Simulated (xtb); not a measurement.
# C2H7BrGeO2 (SMILES C[O][GeH]([Br])[O]C): GFN2-xTB

Wanted: a geometry optimisation of C2H7BrGeO2. 

The results are computed with xtb 6.7.1.

1 further run of the same task is left out (set aside as unsound or not needed).

### 1 Starting point

The species is C2H7BrGeO2 (13 atoms), meant as a singlet with charge 0. As SMILES, `C[O][GeH]([Br])[O]C`. All atoms were displaced at random from a relaxed shape. The run starts from this shape.

Bond lengths: C1–O2 1.313 Å, O2–Ge3 1.766 Å, Ge3–Br4 2.197 Å, Ge3–O5 1.800 Å, O5–C6 1.391 Å, C1–H7 1.164 Å, C1–H8 1.030 Å, Ge3–H10 1.591 Å, C6–H11 1.095 Å, C6–H12 1.197 Å, C6–H13 1.096 Å. Some angles: C1–O2–Ge3 130.9°, O2–Ge3–Br4 106.2°, O2–Ge3–O5 104.4°, Br4–Ge3–O5 118.8°, Ge3–O5–C6 123.5°, O2–C1–H7 111.1°, O2–C1–H8 119.2°, O2–Ge3–H10 107.9°, Br4–Ge3–H10 110.9°, O5–Ge3–H10 107.9°. A long bond or contact: C1–H9 1.407 Å.

### 2 A geometry optimisation at GFN2-xTB

Contents of detailed.inp:

```
$opt
   hessian=old
$end
```

Contents of mol.coord:

```
$coord
      2.162867138679     -2.862557133583      2.656236835296  c
      2.902184690417     -1.745842377497      0.566766659298  o
      1.534533202241      0.749257511153     -1.178565492145  ge
      2.934385623580      0.350128456371     -5.067357294968  br
     -1.803743585955      0.451172112254     -0.600932907631  o
     -3.616236603868      1.956924785617     -1.764664049698  c
      3.189234088747     -4.788055773748      2.931985671402  h
      0.258986965380     -3.105613707732      2.981137447903  h
      3.233510371847     -1.560611422761      4.713524975393  h
      2.455680201690      3.340771226681      0.033977275721  h
     -3.138003613509      3.700045957495     -2.771510128899  h
     -4.886378224012      0.652031102041     -3.105689296777  h
     -4.761372840868      2.488315771862     -0.121944026822  h
$end
```

Run with:

```bash
xtb mol.coord --input detailed.inp -o normal --uhf 0 -P 1 > run.log 2> xtb.err
```

The log of the run:

```text
* xtb version 6.7.1
[...]
          :  # basis functions                  43          :
[...]
          :  # electrons                        38          :
[...]
          :  Hamiltonian                  GFN2-xTB          :
[...]
          :  net charge                          0          :
          :  unpaired electrons                  0          :
[...]
   *** convergence criteria satisfied after 15 iterations ***
[...]
   *** GEOMETRY OPTIMIZATION CONVERGED AFTER 11 ITERATIONS ***
[...]
   *** convergence criteria satisfied after 3 iterations ***
[...]
         ::                     SUMMARY                     ::
         :::::::::::::::::::::::::::::::::::::::::::::::::::::
         :: total energy             -22.073233067644 Eh    ::
         :: gradient norm              0.000896008438 Eh/a0 ::
         :: HOMO-LUMO gap              6.206120338906 eV    ::
         ::.................................................::
         :: SCC energy               -22.207332910134 Eh    ::
         :: -> isotropic ES            0.032690024483 Eh    ::
         :: -> anisotropic ES         -0.008337168845 Eh    ::
         :: -> anisotropic XC         -0.019301067123 Eh    ::
         :: -> dispersion             -0.008598210047 Eh    ::
         :: repulsion energy           0.134099842490 Eh    ::
         :: add. restraining           0.000000000000 Eh    ::
         :: total charge               0.000000000000 e     ::
         :::::::::::::::::::::::::::::::::::::::::::::::::::::
[...]
        19        2.0000           -0.4356117             -11.8536 (HOMO)
        20                         -0.2075410              -5.6475 (LUMO)
[...]
     #   Z          covCN         q      C6AA      α(0)
     1   6 c        3.666     0.051    19.968     6.409
     2   8 o        1.631    -0.341    19.761     6.000
     3  32 ge       3.413     0.391   169.715    23.697
     4  35 br       0.843    -0.095   187.423    22.073
     5   8 o        1.630    -0.358    20.061     6.046
     6   6 c        3.654     0.052    19.997     6.420
     7   1 h        0.925     0.059     2.206     2.323
     8   1 h        0.925     0.049     2.328     2.386
     9   1 h        0.924     0.038     2.473     2.459
    10   1 h        0.933     0.014     2.824     2.628
    11   1 h        0.924     0.035     2.519     2.482
    12   1 h        0.924     0.055     2.256     2.349
    13   1 h        0.924     0.050     2.324     2.384
[...]
molecular dipole:
                 x           y           z       tot (Debye)
 q only:       -0.386       0.528       0.455
   full:       -0.985       0.629       2.179       6.284
molecular quadrupole (traceless):
[...]
          | TOTAL ENERGY              -22.073233067644 Eh   |
          | GRADIENT NORM               0.000896008438 Eh/α |
          | HOMO-LUMO GAP               6.206120338906 eV   |
           -------------------------------------------------
[...]
```

Standard error:

```text
normal termination of xtb
```

It took 0.35 s on 1 thread of Intel Xeon at 2.50GHz (Skylake/Cascade Lake), shared host.

The path in brief:

| step | energy from the first frame kept (eV) |
| --- | --- |
| 0 | 0.0000 |
| 1 | -1.1202 |
| 2 | -0.8431 |
| 3 | -1.4022 |
| 4 | -1.4185 |
| 5 | -1.4402 |
| 6 | -1.4414 |
| 7 | -1.4452 |
| 8 | -1.4454 |
| 9 | -1.4457 |
| 10 | -1.4458 |

After the run. Bond lengths: C1–O2 1.418 Å, O2–Ge3 1.727 Å, Ge3–Br4 2.254 Å, Ge3–O5 1.749 Å, O5–C6 1.418 Å, C1–H7 1.090 Å, C1–H8 1.090 Å, C1–H9 1.092 Å, Ge3–H10 1.521 Å, C6–H11 1.091 Å, C6–H12 1.091 Å, C6–H13 1.091 Å. Some angles: C1–O2–Ge3 128.9°, O2–Ge3–Br4 103.1°, O2–Ge3–O5 106.0°, Br4–Ge3–O5 111.9°, Ge3–O5–C6 129.9°, O2–C1–H7 106.5°, O2–C1–H8 111.3°, O2–C1–H9 110.7°, O2–Ge3–H10 115.1°, Br4–Ge3–H10 108.8°.

### 3 What came out

Level: GFN2-xTB.

| quantity | value |
| --- | --- |
| total energy at the end | -22.07323 Eh |
| dipole moment | 6.28 D |
| HOMO energy | -11.85 eV |
| LUMO energy | -5.65 eV |
| HOMO–LUMO gap | 6.21 eV |
| dispersion energy | -22.57 kJ/mol |
| mean polarisability (D4 model) | 87.7 bohr³ |

At the final geometry: Bond lengths: C1–O2 1.418 Å, O2–Ge3 1.727 Å, Ge3–Br4 2.254 Å, Ge3–O5 1.749 Å, O5–C6 1.418 Å, C1–H7 1.090 Å, C1–H8 1.090 Å, C1–H9 1.092 Å, Ge3–H10 1.521 Å, C6–H11 1.091 Å, C6–H12 1.091 Å, C6–H13 1.091 Å. Some angles: C1–O2–Ge3 128.9°, O2–Ge3–Br4 103.1°, O2–Ge3–O5 106.0°, Br4–Ge3–O5 111.9°, Ge3–O5–C6 129.9°, O2–C1–H7 106.5°, O2–C1–H8 111.3°, O2–C1–H9 110.7°, O2–Ge3–H10 115.1°, Br4–Ge3–H10 108.8°. The optimisation took 11 steps and changed the energy by -1.446 eV.
